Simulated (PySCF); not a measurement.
# C₈H₁₀O+ (doublet): open-shell or spin-flip excitations

Aim: compute the open-shell or spin-flip excitations of C₈H₁₀O+ (doublet) (`C=CCC(=O)C#CCC`).

Computed with PySCF 2.14.0 and routines of our own; the level stands in each step. Atoms count from 0.

## (1) The system as given

19 atoms, charge 1, multiplicity 2; geometry from: GFN2-xTB.

## (2) Open-shell or spin-flip excitations: unrestricted TDDFT PBE0/def2-SVP

Job settings and geometry (Å):

```
{"job": {"kind": "uabs", "xc": "PBE0", "basis": "def2-SVP", "nstates": 10, "tda": false}, "charge": 1, "multiplicity": 2}
C      3.379611    -0.464045    -1.507368
C      3.064921    -0.550027    -0.207793
C      2.035944     0.280166     0.431826
C      0.910393    -0.677937     1.014916
O      1.176388    -1.678615     1.589754
C     -0.331508    -0.088399     0.713493
C     -1.399272     0.430959     0.453583
C     -2.707651     0.931577     0.202149
C     -3.577828    -0.043793    -0.588742
H      2.832519     0.163887    -2.194019
H      4.218549    -1.003883    -1.915407
H      3.559706    -1.267336     0.436614
H      1.615763     1.029657    -0.237878
H      2.402730     0.757852     1.346769
H     -2.609311     1.874716    -0.352879
H     -3.182698     1.170679     1.160616
H     -4.548425     0.407284    -0.774558
H     -3.117633    -0.301792    -1.539269
H     -3.732001    -0.961699    -0.024103
```

Level: unrestricted TDDFT PBE0/def2-SVP, vertical, gas phase, core orbitals frozen in the response.

Command:

```console
> OMP_NUM_THREADS=1 python excited_run.py task.json out
```

The driver reads the jobs from task.json and runs them one after another.

The program printed:

```text
coarse grid: 15976 points
cycle   1  E = -384.7298219814  dE =  1.572e+00  |g| = 5.586e-01  |ddm| = 3.379e+00
cycle   2  E = -383.8653211050  dE =  8.645e-01  |g| = 1.469e+00  |ddm| = 2.001e+00
cycle   3  E = -384.8332806033  dE = -9.680e-01  |g| = 2.459e-01  |ddm| = 1.754e+00
cycle   4  E = -384.8574874112  dE = -2.421e-02  |g| = 1.467e-01  |ddm| = 4.431e-01
cycle   5  E = -384.8670960544  dE = -9.609e-03  |g| = 6.793e-02  |ddm| = 1.796e-01
cycle   6  E = -384.8692800358  dE = -2.184e-03  |g| = 1.707e-02  |ddm| = 6.539e-02
cycle   7  E = -384.8694113330  dE = -1.313e-04  |g| = 1.173e-02  |ddm| = 2.154e-02
cycle   8  E = -384.8694822458  dE = -7.091e-05  |g| = 6.775e-03  |ddm| = 1.470e-02
cycle   9  E = -384.8695198743  dE = -3.763e-05  |g| = 3.821e-03  |ddm| = 1.611e-02
cycle  10  E = -384.8695346516  dE = -1.478e-05  |g| = 2.102e-03  |ddm| = 1.123e-02
cycle  11  E = -384.8695398972  dE = -5.246e-06  |g| = 1.021e-03  |ddm| = 7.667e-03
final grid: 154592 points
cycle  12  E = -384.9344020314  dE =  6.059e-06  |g| = 1.142e-02  |ddm| = 2.678e-02
cycle  13  E = -384.9339581133  dE =  4.439e-04  |g| = 3.334e-02  |ddm| = 4.374e-02
cycle  14  E = -384.9344603547  dE = -5.022e-04  |g| = 2.874e-03  |ddm| = 3.494e-02
cycle  15  E = -384.9344646407  dE = -4.286e-06  |g| = 9.426e-04  |ddm| = 3.657e-03
cycle  16  E = -384.9344651248  dE = -4.842e-07  |g| = 4.906e-04  |ddm| = 9.449e-04
cycle  17  E = -384.9344653122  dE = -1.873e-07  |g| = 3.975e-04  |ddm| = 1.006e-03
cycle  18  E = -384.9344655119  dE = -1.998e-07  |g| = 2.600e-04  |ddm| = 1.430e-03
cycle  19  E = -384.9344656075  dE = -9.552e-08  |g| = 8.615e-05  |ddm| = 1.250e-03
cycle  20  E = -384.9344656210  dE = -1.354e-08  |g| = 3.154e-05  |ddm| = 5.784e-04
cycle  21  E = -384.9344656218  dE = -7.714e-10  |g| = 1.258e-05  |ddm| = 5.696e-05
converged SCF energy = -384.9344656218

Static polarisability (au): isotropic 132.161, principal 58.944 98.696 238.843

<S^2> of the reference = 0.7609 (exact 0.7500)

Excitations
state   eV       nm        f      <S^2>   main configurations
  1   0.9377   1322.2   0.01001   0.775   Hb->Lb 0.93
  2   1.1046   1122.4   0.00003   0.773   H-1b->Lb 0.96
  3   1.7680    701.3   0.15403   0.757   H-2b->Lb 0.90
  4   2.9402    421.7   0.00209   0.771   H-3b->Lb 0.94
  5   3.1313    396.0   0.00018   0.768   H-4b->Lb 0.96
  6   3.2673    379.5   0.01309   0.774   H-5b->Lb 0.75, H-6b->Lb 0.20
  7   3.5679    347.5   0.00011   2.713   H-1b->L+1b 0.45, H-1a->La 0.43
  8   3.6440    340.2   0.00239   1.232   H-7b->Lb 0.60, Hb->L+1b 0.16, H-6b->Lb 0.09
  9   3.7420    331.3   0.00073   2.069   Hb->L+1b 0.58, H-7b->Lb 0.20, Ha->La 0.11
 10   4.0401    306.9   0.00042   1.043   Ha->La 0.79, Hb->L+1b 0.10
```

It took 2.7 min on 1 thread of Arm Neoverse N1, shared host; peak memory 0.71 GiB.

In short:

| quantity | value |
| --- | --- |
| ⟨S²⟩ | 0.761 |

Löwdin spin populations:

C0 0.33; C1 0.08; C2 0.13; C3 0.05; O4 0.26; C5 0.07; C6 0.05; C7 0.00; C8 0.00; H9 0.00; H10 0.00; H11 0.00; H12 0.00; H13 0.02; H14 0.01; H15 0.00; H16 0.00; H17 0.00; H18 0.00

Orbitals, density, ELF and potential are computed afterwards from the orbital file.

ELF in a plane through or near 5 of the atoms.

Values, 10 rows by 14 columns:
```
0.00 0.00 0.00 0.00 0.00 0.00 0.00 0.00 0.00 0.00 0.00 0.00 0.00 0.00
0.00 0.00 0.00 0.00 0.00 0.00 0.00 0.00 0.00 0.00 0.00 0.00 0.00 0.00
0.00 0.00 0.00 0.00 0.00 0.01 0.07 0.06 0.10 0.00 0.01 0.00 0.00 0.00
0.00 0.00 0.01 0.16 0.03 0.21 0.52 0.69 0.65 0.07 0.68 0.02 0.00 0.00
0.00 0.00 0.05 0.83 0.67 0.66 0.63 0.50 0.27 0.73 0.45 0.02 0.00 0.00
0.00 0.00 0.03 0.59 0.21 0.45 0.05 0.73 0.60 0.51 0.76 0.90 0.76 0.00
0.00 0.00 0.91 0.59 0.59 0.04 0.00 0.17 0.03 0.22 0.61 0.99 0.97 0.00
0.00 0.00 0.96 0.73 0.96 0.50 0.00 0.00 0.00 0.69 0.55 0.19 0.06 0.00
0.00 0.00 0.02 0.01 0.32 0.06 0.00 0.00 0.00 0.01 0.01 0.00 0.00 0.00
0.00 0.00 0.00 0.00 0.00 0.00 0.00 0.00 0.00 0.00 0.00 0.00 0.00 0.00
```
The map spans 14.3 Å across and 9.2 Å up, centred on the molecule. Atoms in the plane (x, y in Å): C0 (-3.5, -1.3), C1 (-3.1, 0.0), C5 (0.3, 0.8), C6 (1.5, 0.5), H16 (4.5, -0.9).

log10 of the density (e/Å³) in the same plane.

Ten even steps from ' ' (-4.0) to '@' (1.7):
```
                                                        
                                                        
                      ......                            
                  ..::::::::::::....                    
              ..::----====--------::........            
          ..::::--====++++++++====----------..          
        ..::--====++++**********++++========::..        
      ..::--++++++****##########****++++++==--::        
      ..--==****########**##@@######******++==--..      
      ..--==**##%%##********############****++==::..    
      ::--==**####****++==++**********####****++--..    
      ::==++**####**++========++++++++**######**==::    
    ..--++**##@@##++==--::::------==++********++==::    
    ..--++**######++==::....::::::--==++++++++==--..    
    ..--==++******++==::        ..--==++====----::      
      ::--======++==--..          ..::----::::..        
        ::::--------::              ..::....            
          ......::....                                  
                                                        
                                                        
```
The map spans 14.3 Å across and 9.2 Å up, centred on the molecule. Atoms in the plane (x, y in Å): C0 (-3.5, -1.3), C1 (-3.1, 0.0), C5 (0.3, 0.8), C6 (1.5, 0.5), H16 (4.5, -0.9).

On the surface of density 0.002 e/bohr³ the electrostatic potential runs from 2.53 V near O4 to 5.40 V near H12.

The spin density lies nearest to C0 25 %; O4 23 %; C1, C2 about 10 % each; C3, C5 about 7 % each.

## (3) Open-shell or spin-flip excitations: unrestricted TDA PBE0/3-21G

Settings changed since step 2:

```diff
@@ -1,2 +1,2 @@
-{"job": {"kind": "uabs", "xc": "PBE0", "basis": "def2-SVP", "nstates": 10, "tda": false}, "charge": 1, "multiplicity": 2}
+{"job": {"kind": "uabs", "xc": "PBE0", "basis": "3-21G", "nstates": 25, "tda": true, "max_iter": 2, "scf": {"max_cycle": 72}}, "charge": 1, "multiplicity": 2}
 C      3.379611    -0.464045    -1.507368
```

Method: unrestricted TDA PBE0/3-21G, vertical, gas phase, core orbitals frozen in the response.

The program printed:

```text
final grid: 154592 points
cycle   1  E = -382.9620889804  dE =  1.525e+00  |g| = 5.435e-01  |ddm| = 3.370e+00
cycle   2  E = -382.1000572748  dE =  8.620e-01  |g| = 1.466e+00  |ddm| = 3.200e+00
cycle   3  E = -383.0752725638  dE = -9.752e-01  |g| = 2.035e-01  |ddm| = 2.492e+00
cycle   4  E = -383.0927782222  dE = -1.751e-02  |g| = 1.272e-01  |ddm| = 5.015e-01
cycle   5  E = -383.0998951997  dE = -7.117e-03  |g| = 6.107e-02  |ddm| = 1.840e-01
cycle   6  E = -383.1014380993  dE = -1.543e-03  |g| = 2.315e-02  |ddm| = 6.914e-02
cycle   7  E = -383.1016459241  dE = -2.078e-04  |g| = 1.490e-02  |ddm| = 3.052e-02
cycle   8  E = -383.1017706779  dE = -1.248e-04  |g| = 6.937e-03  |ddm| = 2.671e-02
cycle   9  E = -383.1018150906  dE = -4.441e-05  |g| = 3.369e-03  |ddm| = 2.606e-02
cycle  10  E = -383.1018275654  dE = -1.247e-05  |g| = 1.686e-03  |ddm| = 1.452e-02
cycle  11  E = -383.1018315077  dE = -3.942e-06  |g| = 5.600e-04  |ddm| = 1.035e-02
cycle  12  E = -383.1018319186  dE = -4.109e-07  |g| = 2.274e-04  |ddm| = 3.071e-03
cycle  13  E = -383.1018321186  dE = -2.000e-07  |g| = 1.067e-04  |ddm| = 1.485e-03
cycle  14  E = -383.1018321487  dE = -3.015e-08  |g| = 7.039e-05  |ddm| = 6.695e-04
cycle  15  E = -383.1018321540  dE = -5.264e-09  |g| = 4.735e-05  |ddm| = 2.240e-04
cycle  16  E = -383.1018321553  dE = -1.363e-09  |g| = 2.705e-05  |ddm| = 8.013e-05
cycle  17  E = -383.1018321560  dE = -6.902e-10  |g| = 9.429e-06  |ddm| = 9.533e-05
converged SCF energy = -383.1018321560

Static polarisability (au): isotropic 119.581, principal 50.435 90.397 217.913

<S^2> of the reference = 0.7603 (exact 0.7500)

Excitations
state   eV       nm        f      <S^2>   main configurations
  1   1.1799   1050.8   0.01937   0.769   Hb->Lb 0.93
  2   1.2027   1030.9   0.00039   0.769   H-1b->Lb 0.94
  3   2.2366    554.3   0.27597   0.756   H-2b->Lb 0.88
  4   2.9733    417.0   0.00146   0.766   H-3b->Lb 0.94
  5   3.1647    391.8   0.00037   0.765   H-4b->Lb 0.97
  6   3.3892    365.8   0.02774   0.768   H-5b->Lb 0.87, H-6b->Lb 0.09
  7   3.8065    325.7   0.00609   0.842   H-7b->Lb 0.75, H-6b->Lb 0.16
  8   3.9520    313.7   0.00003   2.606   Hb->L+1b 0.35, H-1a->La 0.23, H-1b->L+1b 0.21
  9   3.9818    311.4   0.00007   2.522   Hb->L+1b 0.38, H-1b->L+1b 0.26, H-1a->La 0.21
 10   4.1749    297.0   0.00149   1.013   Ha->La 0.81, Hb->L+1b 0.09
 11   4.4017    281.7   0.00195   0.769   H-6b->Lb 0.71, H-7b->Lb 0.20
 12   4.7341    261.9   0.00137   1.161   H-2a->La 0.55, H-5a->La 0.13, H-2b->L+1b 0.13, Hb->L+1b 0.10
 13   4.9224    251.9   0.00114   1.625   H-2b->L+1b 0.73, H-2a->La 0.15
 14   5.1572    240.4   0.02195   1.201   H-9b->Lb 0.52, H-2b->L+2b 0.14, H-2a->L+1a 0.12, Ha->L+1a 0.08
 15   5.2357    236.8   0.08053   1.442   H-9b->Lb 0.38, H-2b->L+2b 0.25, H-2a->L+1a 0.14, Ha->L+1a 0.09
 16   5.5480    223.5   0.01369   0.816   H-10b->Lb 0.85
 17   5.7423    215.9   0.01613   1.967   Ha->L+2a 0.26, Ha->L+1a 0.14, Hb->L+3b 0.11, H-1a->La 0.10
 18   5.8732    211.1   0.11976   1.324   Hb->L+3b 0.18, H-1b->L+1b 0.16, H-12b->Lb 0.13, H-8b->Lb 0.13
 19   5.9105    209.8   0.08448   0.787   H-8b->Lb 0.52, H-12b->Lb 0.11, H-1b->L+1b 0.11, H-1a->La 0.10
 20   6.1683    201.0   0.00186   1.164   H-12b->Lb 0.39, H-3a->La 0.16, H-8b->Lb 0.14, H-5a->La 0.12
 21   6.1805    200.6   0.00334   1.357   H-5a->La 0.35, H-12b->Lb 0.17, H-2a->La 0.15, H-3a->La 0.12
 22   6.3077    196.6   0.00001   2.492   H-3b->L+1b 0.31, H-3a->La 0.21, H-5a->La 0.16, H-4a->La 0.16
 23   6.4639    191.8   0.00185   0.910   H-3b->L+1b 0.47, H-3a->La 0.33, H-5a->La 0.08
 24   6.4971    190.8   0.00155   2.550   H-4a->La 0.53, H-4b->L+1b 0.22
 25   6.5529    189.2   0.00224   2.085   H-1a->L+1a 0.56, H-1a->L+2a 0.15
```

Run time: 55 s. Hardware: 1 thread of Arm Neoverse N1, shared host; peak memory 0.57 GiB.

Diagnosis: The run did not converge. Numbers from the part that failed are no properties of the molecule.

## (4) Results

```
                                                                                        quantity                               value
lowest and brightest state of nearly pure spin, of 10 (step 2, unrestricted TDDFT PBE0/def2-SVP)         0.94 eV; 1.77 eV, f = 0.154
                                                                                            runs  1 failed, 0 ended on unsound input
```

In words: States whose ⟨S²⟩ lies well above the reference's are mixtures of spin states, an artefact of the unrestricted response, and are left out of the summary.
